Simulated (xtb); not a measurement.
# [CH9N2Si2]− (SMILES C[SiH2][N-][SiH2]N): GFN0-xTB, part 2 of 2

xtb 6.7.1. Earlier steps stand in the parts before.

**3. The distorted shape, same level**

xcontrol

```
$chrg -1
$spin 0
$end
```

geom.xyz

```xyz
14

C     -1.76948200     0.58730100     1.91655500
Si     0.05062800     0.19823100     1.46095500
N      0.32132800    -1.27803900     0.74446500
Si     0.07230800    -2.07585900    -0.69940500
N      1.01921800    -1.44041900    -2.06131500
H     -2.37944200     0.69283100     1.02219500
H     -1.87073200     1.50414100     2.49659500
H     -2.19604200    -0.22230900     2.50415500
H      0.78397800     0.23484100     2.76322500
H      0.70471000     2.10610000     0.44435000
H      0.48497800    -3.50487900    -0.51159500
H     -1.27389200    -2.15637900    -1.34512500
H      1.51726800    -2.14692900    -2.58611500
H      1.70075800    -0.76622900    -1.74354500
```

Command:

```sh
$ xtb geom.xyz -I xcontrol --gfn 0 --json --grad --parallel 1 | tee out.txt
```

The program printed:

```text
* xtb version 6.7.1
   ID    Z sym.   atoms
    1    6 C      1
    2   14 Si     2, 4
    3    7 N      3, 5
    4    1 H      6-14

           -------------------------------------------------
          |                Calculation Setup                |
           -------------------------------------------------

          program call               : xtb geom.xyz -I xcontrol --gfn 0 --json --grad --parallel 1
          coordinate file            : geom.xyz
          omp threads                :                     1

molecular fragmentation (1/2 indicates fragments):
11111111121111
# atoms in fragment 1/2:    13     1
 fragment masses (1/2) :      104.26        1.01
CMA distance (Bohr)    :   5.789
constraining FC (au)   :  0.0500

           -------------------------------------------------
          |                 G F N 0 - x T B                 |
           -------------------------------------------------

      * Hamiltonian:
        H0-scaling (s, p, d)           2.000000    2.486800    2.270000
        zeta-weighting                 1.000000
      * Dispersion:
        s8                             2.850000
        a1                             0.800000
        a2                             4.600000
        s9                             0.000000
      * Repulsion:
        kExp                           1.500000
        rExp                           1.000000
      * Coulomb:
        alpha                          0.000000
        third order                    atomic
        anisotropic                    false
      * Polar bond correction:
        rad-shift                      0.053700
        strength                      -0.012900
        en-exp                         3.484700
        en-scale                       0.509700

          ...................................................
          :                      SETUP                      :
          :.................................................:
          :  # basis functions                  50          :
          :  # atomic orbitals                  48          :
          :  # shells                           30          :
          :  # electrons                        32          :
          :  electronic temp.          300.0000000     K    :
          :  accuracy                    1.0000000          :
          :  -> integral cutoff          0.2500000E+02      :
          :  -> integral neglect         0.1000000E-07      :
          ...................................................
  Checking positiv definite overlap ...  done.

         #    Occupation            Energy/Eh            Energy/eV
      -------------------------------------------------------------
         1        2.0000           -0.6830523             -18.5868
       ...           ...                  ...                  ...
        10        2.0000           -0.4807049             -13.0806
        11        2.0000           -0.4746486             -12.9158
        12        2.0000           -0.4661167             -12.6837
        13        2.0000           -0.4623116             -12.5801
        14        2.0000           -0.4538518             -12.3499
        15        2.0000           -0.4479828             -12.1902
        16        2.0000           -0.4384636             -11.9312 (HOMO)
        17                         -0.2913541              -7.9281 (LUMO)
        18                         -0.2249013              -6.1199
        19                         -0.2140277              -5.8240
        20                         -0.2059214              -5.6034
        21                         -0.1969994              -5.3606
       ...                                ...                  ...
        48                          1.1725245              31.9060
      -------------------------------------------------------------
                  HL-Gap            0.1471096 Eh            4.0031 eV
             Fermi-level            0.0000000 Eh            0.0000 eV

 EHT (total)                   0 d,  0 h,  0 min,  0.004 sec
 EHT setup                      ...        0 min,  0.000 sec (  1.500%)
 Coordination number            ...        0 min,  0.000 sec (  0.711%)
 EEQ model density              ...        0 min,  0.000 sec (  0.994%)
 D4 Dispersion                  ...        0 min,  0.000 sec (  3.812%)
 Integral evaluation            ...        0 min,  0.001 sec ( 28.258%)
 Cholesky factorization         ...        0 min,  0.000 sec (  1.466%)
 Zeroth order Hamiltonian       ...        0 min,  0.000 sec ( 12.743%)
 Gradient calculation           ...        0 min,  0.002 sec ( 47.256%)

         :::::::::::::::::::::::::::::::::::::::::::::::::::::
         ::                     SUMMARY                     ::
         :::::::::::::::::::::::::::::::::::::::::::::::::::::
         :: total energy             -18.106951731425 Eh    ::
         :: gradient norm              0.074936052779 Eh/a0 ::
         :: HOMO-LUMO gap              4.003054813633 eV    ::
         ::.................................................::
         :: H0 energy                -16.869224118582 Eh    ::
         :: repulsion energy           0.197892412090 Eh    ::
         :: electrostat energy        -1.430501121110 Eh    ::
         :: -> Gsolv                   0.000000000000 Eh    ::
         ::    -> Gsasa                0.000000000000 Eh    ::
         ::    -> Gshift               0.000000000000 Eh    ::
         :: dispersion energy         -0.005118903823 Eh    ::
         :: short-range corr.         -0.000000000000 Eh    ::
         :: add. restraining           0.000000000000 Eh    ::
         :: total charge              -1.000000000000 e     ::
         :::::::::::::::::::::::::::::::::::::::::::::::::::::

           -------------------------------------------------
          |                Property Printout                |
           -------------------------------------------------

    * Orbital Energies and Occupations

         #    Occupation            Energy/Eh            Energy/eV
      -------------------------------------------------------------
         1        2.0000           -0.6830523             -18.5868
       ...           ...                  ...                  ...
         4        2.0000           -0.5830628             -15.8659
         5        2.0000           -0.5614478             -15.2778
         6        2.0000           -0.5467399             -14.8775
         7        2.0000           -0.5264636             -14.3258
         8        2.0000           -0.5259905             -14.3129
         9        2.0000           -0.5000357             -13.6067
        10        2.0000           -0.4807049             -13.0806
        11        2.0000           -0.4746486             -12.9158
        12        2.0000           -0.4661167             -12.6837
        13        2.0000           -0.4623116             -12.5801
        14        2.0000           -0.4538518             -12.3499
        15        2.0000           -0.4479828             -12.1902
        16        2.0000           -0.4384636             -11.9312 (HOMO)
        17                         -0.2913541              -7.9281 (LUMO)
        18                         -0.2249013              -6.1199
        19                         -0.2140277              -5.8240
        20                         -0.2059214              -5.6034
        21                         -0.1969994              -5.3606
        22                         -0.1799187              -4.8958
        23                         -0.1626479              -4.4259
        24                         -0.1459922              -3.9726
        25                         -0.1248881              -3.3984
        26                         -0.1095802              -2.9818
        27                         -0.1035371              -2.8174
       ...                                ...                  ...
        48                          1.1725245              31.9060
      -------------------------------------------------------------
                  HL-Gap            0.1471096 Eh            4.0031 eV
             Fermi-level            0.0000000 Eh            0.0000 eV

     #   Z          covCN         q      C6AA      α(0)
     1   6          3.646    -0.676    42.800     9.504
     2  14          2.687     0.727   188.411    29.428
     3   7          1.643    -1.083    59.604    11.423
     4  14          3.536     0.872   127.102    20.980
     5   7          2.538    -1.345    72.571    12.752
     6   1          0.925     0.127     1.561     1.954
     7   1          0.925     0.091     1.868     2.137
     8   1          0.925     0.129     1.540     1.940
     9   1          0.908    -0.153     7.843     4.381
    10   1          0.004    -0.151    19.318     8.037
    11   1          0.906    -0.144     7.417     4.261
    12   1          0.908    -0.132     6.859     4.097
    13   1          0.861     0.344     0.597     1.210
    14   1          0.861     0.395     0.488     1.094

 Mol. C6AA /au·bohr⁶  :       4228.181751
 Mol. C8AA /au·bohr⁸  :     145279.026927
 Mol. α(0) /au        :        113.196778

Wiberg/Mayer (AO) data.
largest (>0.10) Wiberg bond orders for each atom

 ---------------------------------------------------------------------------
     #   Z sym  total        # sym  WBO       # sym  WBO       # sym  WBO
 ---------------------------------------------------------------------------
     1   6      3.903 --     2      0.972     7      0.960     6      0.956
                             8      0.956
     2  14      3.877 --     3      1.278     1      0.972     9      0.887
                            10      0.577
     3   7      2.552 --     2      1.278     4      1.198
     4  14      4.045 --     3      1.198     5      0.964    12      0.889
                            11      0.887
     5   7      2.920 --     4      0.964    13      0.960    14      0.960
     6   1      0.985 --     1      0.956
     7   1      0.983 --     1      0.960
     8   1      0.983 --     1      0.956
     9   1      0.934 --     2      0.887
    10   1      0.625 --     2      0.577
    11   1      0.906 --     4      0.887
    12   1      0.909 --     4      0.889
    13   1      0.974 --     5      0.960
    14   1      0.979 --     5      0.960
 ---------------------------------------------------------------------------

Topologies differ in total number of bonds
Writing topology from bond orders to xtbtopo.mol

 dipole moment from electron density (au)
     X       Y       Z
  -0.8250   0.7469  -0.3714  total (Debye):    2.982

           -------------------------------------------------
          | TOTAL ENERGY              -18.106951731425 Eh   |
          | GRADIENT NORM               0.074936052779 Eh/α |
          | HOMO-LUMO GAP               4.003054813633 eV   |
           -------------------------------------------------

------------------------------------------------------------------------
------------------------------------------------------------------------
 total:
 * wall-time:     0 d,  0 h,  0 min,  0.013 sec
 *  cpu-time:     0 d,  0 h,  0 min,  0.013 sec
 * ratio c/w:     1.000 speedup
 SCF:
 * wall-time:     0 d,  0 h,  0 min,  0.004 sec
 *  cpu-time:     0 d,  0 h,  0 min,  0.004 sec
 * ratio c/w:     1.000 speedup
```

Standard error:

```text
normal termination of xtb
```

Run time: 0.026 s. Hardware: 1 thread of Arm Neoverse V1, shared host.

**4. Summary of results**

What follows sums up all 2 parts.

Level: GFN0-xTB.

| quantity | value |
| --- | --- |
| first shape: total energy | -18.15283 Eh |
| first shape: HOMO energy | -11.87 eV |
| first shape: LUMO energy | -6.15 eV |
| first shape: HOMO–LUMO gap | 5.72 eV |
| first shape: dispersion energy | -12.04 kJ/mol |
| first shape: largest force on an atom | 2.522 eV/Å |
| first shape: mean polarisability (D4 model) | 101.5 bohr³ |
| distorted shape: total energy | -18.10695 Eh |
| distorted shape: HOMO energy | -11.93 eV |
| distorted shape: LUMO energy | -7.93 eV |
| distorted shape: HOMO–LUMO gap | 4.00 eV |
| distorted shape: dispersion energy | -13.44 kJ/mol |
| distorted shape: largest force on an atom | 2.331 eV/Å |
| distorted shape: mean polarisability (D4 model) | 113.2 bohr³ |
| energy change with the Si2–H10 bond stretched from 1.506 to 2.259 Å | 1.248 eV |

**Reading.** With the Si2–H10 bond stretched from 1.506 to 2.259 Å the energy rises by 1.25 eV (29 kcal/mol). The first shape isn't relaxed at this level, so the change isn't measured from a minimum. The largest force (first shape) is 2.52 eV/Å: the shape isn't a stationary point for this species at this level.
